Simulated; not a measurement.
# AlF₃H₂O₂: a reaction over two bond lengths

How does the energy of AlF₃H₂O₂ change over two coordinates at once? A grid of runs gives the map.

Computed with an electronic-structure code. Level: RKS r2SCAN-D4/def2-SVP.

**1. Reference run: AlF₃H₂O₂, relaxed**

input.yaml reads:

```yaml
crystal:
  periodic: [false, false, false]
  atoms:
    - { symbol: Al, position_ang: [-0.79331, 0.127334, -0.265185] }
    - { symbol: F, position_ang: [-0.494907, -1.545811, 0.984809] }
    - { symbol: F, position_ang: [-1.032482, -0.084766, -1.899868] }
    - { symbol: F, position_ang: [-1.922121, 1.049774, 0.544332] }
    - { symbol: H, position_ang: [0.604549, -1.255644, 0.588626] }
    - { symbol: O, position_ang: [1.293032, -0.52572, -0.19652] }
    - { symbol: O, position_ang: [0.899352, 0.810486, 0.391877] }
    - { symbol: H, position_ang: [1.445987, 1.424247, -0.14807] }
basis:
  gaussian: { orbitals: def2-SVP }
hamiltonian:
  xc: r2scan
  dispersion: d4
output:
  forces: true
relax:
  f_tol: 0.02
  max_steps: 120
  constraints:
    - { distance: [0, 5] }
    - { distance: [1, 4] }
    - { distance: [0, 1] }
    - { distance: [4, 5] }
  escape_saddle: false
```

Launch:

```bash
$ dft run input.yaml --threads 1 --pin off --max-ram 2560MiB --backend cpu --events-out ev --progress --plain --runs-dir out
```

Output:

```text
Warning: RAYON_NUM_THREADS=1 ignored (pool sized by the plan → 1); use --threads N
The last accepted step is kept in <dir> (removed where the run ends without a failure and the disk answers)
Engine: dft, aarch64-unknown-linux-gnu
Functional definition: r2SCAN
  parameter k0 = 0.174
  parameter k1 = 0.065
  parameter a1 = 4.9479
  exchange = r2scan_x(k0 = k0, k1 = k1, a1 = a1)
  correlation = r2scan_c
1039 factors; their error is unknown
mean field evaluation 1: about -18853.1231 eV, gradient 6.2e1 eV
mean field evaluation 2: about -18841.5268 eV, gradient 1.1e2 eV
mean field evaluation 4: about -18859.2606 eV, gradient 3.2e0 eV
mean field evaluation 8: about -18859.2911 eV, gradient 1.1e-1 eV
mean field evaluation 16: about -18859.2329 eV, gradient 2.9e-4 eV
mean field -18859.23291829 eV, -693.0640264999 hartree, gradient 9.1e-6 eV, S^2 0.000000; 0 other end points of the search recorded, 0 dependent functions left out
the calculation of the forces begins
reference -18859.23293041 eV, -693.0640269452 hartree; 29, 29 occupied and 69, 69 virtual orbitals, 1039 factors
relax step   1: F+E_penalty+E_count = -18859.26565281 eV  Δ(F+E_penalty+E_count) = +0.000e0 eV  max|allowed force component| = 4.415e-1 eV/Å  Δτ_max = 0.0000 Å  (28 SCF iters, accepted)
  distance Al 0 - O 5 held at 2.187240 Å   reaction = +2.1925e-1 eV/Å
  distance F 1 - H 4 held at 1.204143 Å   reaction = +8.4143e-1 eV/Å
  distance Al 0 - F 1 held at 2.109726 Å   reaction = +1.9916e0 eV/Å
  distance H 4 - O 5 held at 1.274069 Å   reaction = +1.0124e0 eV/Å
these checks for a lower state are left out or cut short: starts, cluster_reference, orbital_swaps, neighbouring_geometries, increment
1039 factors; their error is unknown
mean field -18859.24262886 eV, -693.0643833569 hartree, gradient 1.4e-5 eV, S^2 0.000000; 0 other end points of the search recorded, 0 dependent functions left out
the calculation of the forces begins
reference -18859.24264098 eV, -693.0643838023 hartree; 29, 29 occupied and 69, 69 virtual orbitals, 1039 factors
relax step   2: F+E_penalty+E_count = -18859.27539662 eV  Δ(F+E_penalty+E_count) = -9.744e-3 eV  max|allowed force component| = 2.449e-1 eV/Å  Δτ_max = 0.0104 Å  (31 SCF iters, accepted)
  distance Al 0 - O 5 held at 2.187240 Å   reaction = +2.2386e-1 eV/Å
  distance F 1 - H 4 held at 1.204143 Å   reaction = +8.2582e-1 eV/Å
  distance Al 0 - F 1 held at 2.109726 Å   reaction = +2.0496e0 eV/Å
  distance H 4 - O 5 held at 1.274069 Å   reaction = +1.0100e0 eV/Å
these checks for a lower state are left out or cut short: starts, cluster_reference, orbital_swaps, neighbouring_geometries, increment
1039 factors; their error is unknown
mean field evaluation 32: about -18859.2481 eV, gradient 1.1e-5 eV
mean field -18859.24810996 eV, -693.0645847835 hartree, gradient 1.1e-5 eV, S^2 0.000000; 0 other end points of the search recorded, 0 dependent functions left out
the calculation of the forces begins
reference -18859.24812209 eV, -693.0645852293 hartree; 29, 29 occupied and 69, 69 virtual orbitals, 1039 factors
relax step   3: F+E_penalty+E_count = -18859.28093023 eV  Δ(F+E_penalty+E_count) = -5.534e-3 eV  max|allowed force component| = 6.800e-2 eV/Å  Δτ_max = 0.0179 Å  (31 SCF iters, accepted)
  distance Al 0 - O 5 held at 2.187240 Å   reaction = +1.9384e-1 eV/Å
  distance F 1 - H 4 held at 1.204143 Å   reaction = +8.2441e-1 eV/Å
  distance Al 0 - F 1 held at 2.109726 Å   reaction = +2.1364e0 eV/Å
  distance H 4 - O 5 held at 1.274069 Å   reaction = +1.0236e0 eV/Å
these checks for a lower state are left out or cut short: starts, cluster_reference, orbital_swaps, neighbouring_geometries, increment
1039 factors; their error is unknown
mean field -18859.24775062 eV, -693.0645715780 hartree, gradient 1.0e-5 eV, S^2 0.000000; 0 other end points of the search recorded, 0 dependent functions left out
the calculation of the forces begins
reference -18859.24776275 eV, -693.0645720236 hartree; 29, 29 occupied and 69, 69 virtual orbitals, 1039 factors
relax step   4: F+E_penalty+E_count = -18859.28057063 eV  Δ(F+E_penalty+E_count) = +3.596e-4 eV  max|allowed force component| = 1.316e-1 eV/Å  Δτ_max = 0.0103 Å  (31 SCF iters, rejected (line search))
  distance Al 0 - O 5 held at 2.187240 Å   reaction = +2.0713e-1 eV/Å
  distance F 1 - H 4 held at 1.204143 Å   reaction = +8.1124e-1 eV/Å
  distance Al 0 - F 1 held at 2.109726 Å   reaction = +2.1357e0 eV/Å
  distance H 4 - O 5 held at 1.274069 Å   reaction = +9.9486e-1 eV/Å
these checks for a lower state are left out or cut short: starts, cluster_reference, orbital_swaps, neighbouring_geometries, increment
1039 factors; their error is unknown
mean field -18859.24856080 eV, -693.0646013516 hartree, gradient 1.0e-5 eV, S^2 0.000000; 0 other end points of the search recorded, 0 dependent functions left out
the calculation of the forces begins
reference -18859.24857293 eV, -693.0646017973 hartree; 29, 29 occupied and 69, 69 virtual orbitals, 1039 factors
relax step   5: F+E_penalty+E_count = -18859.28138065 eV  Δ(F+E_penalty+E_count) = -4.504e-4 eV  max|allowed force component| = 2.074e-2 eV/Å  Δτ_max = 0.0050 Å  (32 SCF iters, accepted)
  distance Al 0 - O 5 held at 2.187240 Å   reaction = +1.6630e-1 eV/Å
  distance F 1 - H 4 held at 1.204143 Å   reaction = +8.2386e-1 eV/Å
  distance Al 0 - F 1 held at 2.109726 Å   reaction = +2.1269e0 eV/Å
  distance H 4 - O 5 held at 1.274069 Å   reaction = +1.0134e0 eV/Å
these checks for a lower state are left out or cut short: starts, cluster_reference, orbital_swaps, neighbouring_geometries, increment
1039 factors; their error is unknown
mean field -18859.24869460 eV, -693.0646062688 hartree, gradient 1.0e-5 eV, S^2 0.000000; 0 other end points of the search recorded, 0 dependent functions left out
the calculation of the forces begins
reference -18859.24870674 eV, -693.0646067147 hartree; 29, 29 occupied and 69, 69 virtual orbitals, 1039 factors
relax step   6: F+E_penalty+E_count = -18859.28151129 eV  Δ(F+E_penalty+E_count) = -1.306e-4 eV  max|allowed force component| = 2.769e-2 eV/Å  Δτ_max = 0.0136 Å  (31 SCF iters, accepted)
  distance Al 0 - O 5 held at 2.187240 Å   reaction = +1.6405e-1 eV/Å
  distance F 1 - H 4 held at 1.204143 Å   reaction = +8.2509e-1 eV/Å
  distance Al 0 - F 1 held at 2.109726 Å   reaction = +2.1079e0 eV/Å
  distance H 4 - O 5 held at 1.274069 Å   reaction = +1.0227e0 eV/Å
these checks for a lower state are left out or cut short: starts, cluster_reference, orbital_swaps, neighbouring_geometries, increment
1039 factors; their error is unknown
mean field -18859.24880002 eV, -693.0646101429 hartree, gradient 1.0e-5 eV, S^2 0.000000; 0 other end points of the search recorded, 0 dependent functions left out
the calculation of the forces begins
reference -18859.24881215 eV, -693.0646105887 hartree; 29, 29 occupied and 69, 69 virtual orbitals, 1039 factors
relax step   7: F+E_penalty+E_count = -18859.28161572 eV  Δ(F+E_penalty+E_count) = -1.044e-4 eV  max|allowed force component| = 8.353e-3 eV/Å  Δτ_max = 0.0067 Å  (31 SCF iters, accepted)
  distance Al 0 - O 5 held at 2.187240 Å   reaction = +1.5621e-1 eV/Å
  distance F 1 - H 4 held at 1.204143 Å   reaction = +8.3183e-1 eV/Å
  distance Al 0 - F 1 held at 2.109726 Å   reaction = +2.1189e0 eV/Å
  distance H 4 - O 5 held at 1.274069 Å   reaction = +1.0179e0 eV/Å
1039 factors; their error is unknown
mean field evaluation 64: about -18842.0771 eV, gradient 1.1e2 eV
mean field -18859.24880002 eV, -693.0646101429 hartree, gradient 1.0e-5 eV, S^2 0.000000; 1 other end points of the search recorded, 0 dependent functions left out
the calculation of the forces begins
reference -18859.24881215 eV, -693.0646105887 hartree; 29, 29 occupied and 69, 69 virtual orbitals, 1039 factors
Total energy: -18859.28162785 eV, -693.0658165434 hartree
Atom 0 at    -0.794612     0.139690    -0.265206 Å, force     0.451591    -1.729132     1.260914 eV/Å
Atom 1 at    -0.487280    -1.526312     0.992143 Å, force     0.453492     1.859160    -1.542435 eV/Å
Atom 2 at    -1.028048    -0.088477    -1.884274 Å, force     0.000631     0.001647     0.004391 eV/Å
Atom 3 at    -1.924527     1.043146     0.535801 Å, force     0.006678     0.005568    -0.002549 eV/Å
Atom 4 at     0.612901    -1.255942     0.584145 Å, force    -0.218257     0.389294    -0.356195 eV/Å
Atom 5 at     1.288294    -0.525657    -0.211958 Å, force    -0.691619    -0.535793     0.632468 eV/Å
Atom 6 at     0.878595     0.797464     0.366806 Å, force    -0.001882     0.007562     0.000793 eV/Å
Atom 7 at     1.454777     1.415986    -0.117456 Å, force    -0.000634     0.001693     0.002610 eV/Å
Dipole moment:     0.678667     0.396868    -0.011161 e Å
```

It took 42 s on 1 thread of Arm Neoverse V2, shared host; peak memory 0.15 GiB.

Step by step:

| step | energy from step 1 (eV) | largest force component (eV/Å) |
| --- | --- | --- |
| 1 | 0.0000 | 0.4415 |
| 2 | -0.0097 | 0.2449 |
| 3 | -0.0153 | 0.0680 |
| 4 | -0.0149 | 0.1316 |
| 5 | -0.0157 | 0.0207 |
| 6 | -0.0159 | 0.0277 |
| 7 | -0.0160 | 0.0084 |


| bond | before (Å) | after (Å) | change (Å) |
| --- | --- | --- | --- |
| Al1–O7 | 1.940 | 1.906 | -0.034 |
| Al1–F3 | 1.666 | 1.652 | -0.014 |
| Al1–F4 | 1.667 | 1.654 | -0.014 |
| O7–H8 | 0.983 | 0.974 | -0.009 |
| Al1–O6 | 2.187 | 2.187 | +0.000 |
| Al1–F2 | 2.110 | 2.110 | +0.000 |

**2. Setting up the map**

First coordinate, distance F2–H5 (bond that forms): 7 values from 0.819 to 2.019 Å. Second coordinate, distance Al1–F2 (bond that breaks): 7 values from 1.629 to 3.429 Å.

Relaxed at each point: all other coordinates. Energies count from a guessed transition structure relaxed with its forming and breaking bonds held. Points are written as (first, second).

Below, 3 of the grid's runs; all are launched alike.

[end of part 1 of 3]
